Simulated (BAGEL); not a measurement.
# CH6FNSi (SMILES CN[SiH2]F): a chain of runs

We compute the energy (HF/def2-SV(P)), then the energy (NEVPT2(2,2)/def2-SV(P)), then the energy (CASPT2(2,2)/def2-SV(P)) of CH6FNSi. 

The results are computed with BAGEL 1.2.2.

2 further runs of the same task are left out: 2 set aside as unsound or not needed.

## Step 1: The molecule

CH6FNSi has 10 atoms, charge 0, and is taken as a singlet. As SMILES, `CN[SiH2]F`. One bond was lengthened or shortened from a relaxed shape.

Bond lengths: C1–N2 1.231 Å, N2–Si3 1.693 Å, Si3–F4 1.606 Å, C1–H5 1.096 Å, C1–H6 1.094 Å, C1–H7 1.092 Å, N2–H8 1.007 Å, Si3–H9 1.480 Å, Si3–H10 1.481 Å. Some angles: C1–N2–Si3 125.5°, N2–Si3–F4 114.8°, C1–N2–H8 113.9°, Si3–N2–H8 118.7°, N2–C1–H5 112.9°, N2–C1–H6 111.2°, N2–C1–H7 109.4°, N2–Si3–H9 108.0°, N2–Si3–H10 108.5°, F4–Si3–H9 106.1°.

## Step 2: A single-point energy at HF/def2-SV(P) (density fitting with svp-jkfit) (run 1)

Input file hf.json:

```json
{ "bagel" : [

{
  "title" : "molecule",
  "basis" : "def2-sv_p_.json",
  "df_basis" : "svp-jkfit",
  "angstrom" : "false",
  "geometry" : [
    { "atom" : "C", "xyz" : [ -1.50936205,  1.35471820, -1.04183247 ] },
    { "atom" : "N", "xyz" : [ -0.96224854, -0.14815453,  0.64817606 ] },
    { "atom" : "Si", "xyz" : [  1.93848106, -1.39915322,  1.15443369 ] },
    { "atom" : "F", "xyz" : [  2.73046528, -3.59860546, -0.78121278 ] },
    { "atom" : "H", "xyz" : [ -2.37995888,  0.44084665, -2.68324858 ] },
    { "atom" : "H", "xyz" : [ -2.79853321,  2.81566547, -0.35227141 ] },
    { "atom" : "H", "xyz" : [  0.20197393,  2.30600633, -1.69605565 ] },
    { "atom" : "H", "xyz" : [ -2.47043896, -0.97963402,  1.45981343 ] },
    { "atom" : "H", "xyz" : [  1.94358332, -2.56284657,  3.69781608 ] },
    { "atom" : "H", "xyz" : [  3.84880520,  0.61359407,  0.79292908 ] }
  ]
},
{
  "title" : "hf"
},
{
  "title" : "print",
  "file" : "orbitals.molden",
  "orbitals" : "true"
}

]}
```

The basis set def2-SV(P) is read from a file made from the Basis Set Exchange's data (not shown).

Launch:

```bash
$ BAGEL_NUM_THREADS=1 BAGEL hf.json > hf.out
```

Standard output:

```text
* using 1 threads per process

  ===============================================================
  ===============================================================

  *** Geometry ***

  { "atom" : "C", "xyz" : [     -1.509362,      1.354718,     -1.041832 ] },
  { "atom" : "N", "xyz" : [     -0.962249,     -0.148155,      0.648176 ] },
  { "atom" : "Si", "xyz" : [      1.938481,     -1.399153,      1.154434 ] },
  { "atom" : "F", "xyz" : [      2.730465,     -3.598605,     -0.781213 ] },
  { "atom" : "H", "xyz" : [     -2.379959,      0.440847,     -2.683249 ] },
  { "atom" : "H", "xyz" : [     -2.798533,      2.815665,     -0.352271 ] },
  { "atom" : "H", "xyz" : [      0.201974,      2.306006,     -1.696056 ] },
  { "atom" : "H", "xyz" : [     -2.470439,     -0.979634,      1.459813 ] },
  { "atom" : "H", "xyz" : [      1.943583,     -2.562847,      3.697816 ] },
  { "atom" : "H", "xyz" : [      3.848805,      0.613594,      0.792929 ] },

  Number of auxiliary basis functions:      465

  Since a DF basis is specified, we compute 2- and 3-index integrals:
    o Being stored without compression. Storage requirement is 0.019 GB

  Number of basis functions:       72
  Number of electrons      :       42

    * METHOD: MOLECULE                             0.20

  *** RHF ***

  === Nuclear Repulsion ===
   184.6452957339

      * DIIS with orbital gradients will be used.

  === RHF iteration (def2-sv_p_.json) ===
      0       -483.70336025          0.02372751           0.05
      1       -483.87416037          0.01439886           0.05
      2       -483.94842610          0.00147184           0.05
      3       -483.94970342          0.00026537           0.05
      4       -483.94973125          0.00007915           0.05
      5       -483.94973450          0.00001978           0.05
      6       -483.94973471          0.00000697           0.05
      7       -483.94973474          0.00000163           0.05
      8       -483.94973474          0.00000051           0.05
      9       -483.94973474          0.00000026           0.05
     10       -483.94973474          0.00000005           0.05
     11       -483.94973474          0.00000002           0.05
     12       -483.94973474          0.00000001           0.05
    * SCF iteration converged.

    * Permanent dipole moment:
           (    0.572931,    -0.358213,    -0.387349) a.u.

    * METHOD: HF                                   0.84

    * METHOD: PRINT                                0.01

  ===============================================================
```

Run time: 1.2 s. Hardware: 1 thread of Arm Neoverse V1, shared host; peak memory 0.099 GiB.

## Step 3: A single-point energy at NEVPT2(2,2)/def2-SV(P) (density fitting with svp-jkfit) (run 2)

Input file nevpt2.json:

```json
{ "bagel" : [

{
  "title" : "molecule",
  "basis" : "def2-sv_p_.json",
  "df_basis" : "svp-jkfit",
  "geometry" : [
    { "atom" : "C", "xyz" : [ -1.50936205,  1.35471820, -1.04183247 ] },
    { "atom" : "N", "xyz" : [ -0.96224854, -0.14815453,  0.64817606 ] },
    { "atom" : "Si", "xyz" : [  1.93848106, -1.39915322,  1.15443369 ] },
    { "atom" : "F", "xyz" : [  2.73046528, -3.59860546, -0.78121278 ] },
    { "atom" : "H", "xyz" : [ -2.37995888,  0.44084665, -2.68324858 ] },
    { "atom" : "H", "xyz" : [ -2.79853321,  2.81566547, -0.35227141 ] },
    { "atom" : "H", "xyz" : [  0.20197393,  2.30600633, -1.69605565 ] },
    { "atom" : "H", "xyz" : [ -2.47043896, -0.97963402,  1.45981343 ] },
    { "atom" : "H", "xyz" : [  1.94358332, -2.56284657,  3.69781608 ] },
    { "atom" : "H", "xyz" : [  3.84880520,  0.61359407,  0.79292908 ] }
  ]
},
{
  "title" : "hf"
},
{
  "title" : "casscf",
  "nstate" : 1,
  "nact" : 2,
  "nclosed" : 20,
  "active" : [10, 31],
  "maxiter" : 200,
  "natocc" : "true"
},
{
  "title" : "nevpt2",
  "nstate" : 1,
  "nact" : 2,
  "nclosed" : 20,
  "active" : [10, 31],
  "maxiter" : 200,
  "natocc" : "true",
  "ncore" : 8
},
{
  "title" : "print",
  "file" : "orbitals.molden",
  "orbitals" : "true"
}

]}
```

The basis set def2-SV(P) is read from a file made from the Basis Set Exchange's data (not shown).

Launch:

```bash
$ BAGEL_NUM_THREADS=1 BAGEL nevpt2.json > nevpt2.out
```

Standard output:

```text
* using 1 threads per process

  ===============================================================
  ===============================================================

  *** Geometry ***

  { "atom" : "C", "xyz" : [     -1.509362,      1.354718,     -1.041832 ] },
  { "atom" : "N", "xyz" : [     -0.962249,     -0.148155,      0.648176 ] },
  { "atom" : "Si", "xyz" : [      1.938481,     -1.399153,      1.154434 ] },
[... 6 lines of this table left out ...]
  { "atom" : "H", "xyz" : [      3.848805,      0.613594,      0.792929 ] },

  Number of auxiliary basis functions:      465

  Since a DF basis is specified, we compute 2- and 3-index integrals:
    o Being stored without compression. Storage requirement is 0.019 GB

[... 18 lines left out ...]
    * SCF iteration converged.
[... 1 line left out ...]
    * Permanent dipole moment:
[... 27 lines left out ...]
    * Second-order optimization converged. *
[... 1 line left out ...]
     guess   0:   closed 1.                   open ..

  === FCI iteration ===

      0  0      -483.94968384     9.33e-02      0.00
      1  0      -483.96072754     8.59e-05      0.00
      2  0 *    -483.96072756     1.12e-15      0.00

     * ci vector, state   0, <S^2> = 0.0000
       2.     0.9982516741
       .2    -0.0591066426

    * METHOD: CASSCF                               2.85

    * freezing 8 orbitals

  === DF-NEVPT2 calculation ===

    * 3-index integral transformation done
    * assembly done

      NEVPT2 correlation energy:   -0.5356708981      0.13

          (+0)     -0.4493009896
          (+0)'    -0.0311278591
          (+1)     -0.0053767783
          (+1)'    -0.0000000000
          (+2)     -0.0003517639
          (-1)     -0.0420940904
          (-1)'     0.0000000000
          (-2)     -0.0074194169

      NEVPT2 total energy:       -484.4963984585

    * METHOD: NEVPT2                               0.23

    * METHOD: PRINT                                0.01

  ===============================================================
```

Run time: 4.5 s. Hardware: 1 thread of Arm Neoverse V1, shared host; peak memory 0.14 GiB.

## Step 4: The energy at CASPT2(2,2)/def2-SV(P) (density fitting with svp-jkfit) (run 3)

Input file input.json:

```json
{ "bagel": [

{
  "title": "molecule",
  "basis": "def2-sv_p_.json",
  "df_basis": "svp-jkfit",
  "geometry": [
    { "atom": "C", "xyz": [    -1.50936205,     1.35471820,    -1.04183247 ] },
    { "atom": "N", "xyz": [    -0.96224854,    -0.14815453,     0.64817606 ] },
    { "atom": "Si", "xyz": [     1.93848106,    -1.39915322,     1.15443369 ] },
    { "atom": "F", "xyz": [     2.73046528,    -3.59860546,    -0.78121278 ] },
    { "atom": "H", "xyz": [    -2.37995888,     0.44084665,    -2.68324858 ] },
    { "atom": "H", "xyz": [    -2.79853321,     2.81566547,    -0.35227141 ] },
    { "atom": "H", "xyz": [     0.20197393,     2.30600633,    -1.69605565 ] },
    { "atom": "H", "xyz": [    -2.47043896,    -0.97963402,     1.45981343 ] },
    { "atom": "H", "xyz": [     1.94358332,    -2.56284657,     3.69781608 ] },
    { "atom": "H", "xyz": [     3.84880520,     0.61359407,     0.79292908 ] }
  ]
},

{
  "title": "hf"
},

{
  "title": "casscf",
  "nstate": 1,
  "nact": 2,
  "nclosed": 20,
  "active": [10, 31],
  "maxiter": 200,
  "natocc": true
},

{
  "title": "print",
  "file": "orbitals.molden",
  "orbitals": true
},

{
  "title": "smith",
  "method": "caspt2",
  "ms": true,
  "xms": true,
  "sssr": true,
  "shift": 0.2,
  "shift_imag": true,
  "ncore": 8
}

]}
```

The basis set def2-SV(P) is read from a file made from the Basis Set Exchange's data (not shown).

Launch:

```bash
$ BAGEL_NUM_THREADS=1 BAGEL input.json > input.out
```

Standard output:

```text
* using 1 threads per process

  ===============================================================
  ===============================================================

  *** Geometry ***

  { "atom" : "C", "xyz" : [     -1.509362,      1.354718,     -1.041832 ] },
  { "atom" : "N", "xyz" : [     -0.962249,     -0.148155,      0.648176 ] },
  { "atom" : "Si", "xyz" : [      1.938481,     -1.399153,      1.154434 ] },
[... 6 lines of this table left out ...]
  { "atom" : "H", "xyz" : [      3.848805,      0.613594,      0.792929 ] },

  Number of auxiliary basis functions:      465

  Since a DF basis is specified, we compute 2- and 3-index integrals:
    o Being stored without compression. Storage requirement is 0.019 GB

[... 18 lines left out ...]
    * SCF iteration converged.
[... 1 line left out ...]
    * Permanent dipole moment:
[... 27 lines left out ...]
    * Second-order optimization converged. *
[... 9 lines left out ...]
     * ci vector, state   0, <S^2> = 0.0000
[... 16 lines left out ...]
    * Zeroth order energy : state  0       -1.7905000371
[... 4 lines left out ...]
       #      aibj      arbs      arbi      airj      risj      airs      arst      rist         Etot      error   time
[... 10 lines left out ...]
      ------------------------------------------------------------------------------------------------------------------

    * CASPT2 energy : state  0     -484.5013384594
        w/o shift correction       -484.4992967388
        reference weight              0.8671579765

    * METHOD: SMITH                                0.61

  ===============================================================
```

It took 4.8 s on 1 thread of Arm Neoverse V1, shared host; peak memory 0.16 GiB.

## Step 5: Summary of results

| quantity | value |
| --- | --- |
| run 1, HF/def2-SV(P): total energy | -483.94973 Eh |
| run 1, HF/def2-SV(P): dipole moment | 1.98 D |
| run 1, HF/def2-SV(P): HOMO energy | -10.25 eV |
| run 1, HF/def2-SV(P): LUMO energy | 4.46 eV |
| run 1, HF/def2-SV(P): HOMO–LUMO gap | 14.71 eV |
| run 2, NEVPT2(2,2)/def2-SV(P): total energy | -484.49640 Eh |
| run 3, CASPT2(2,2)/def2-SV(P): total energy | -484.50134 Eh |
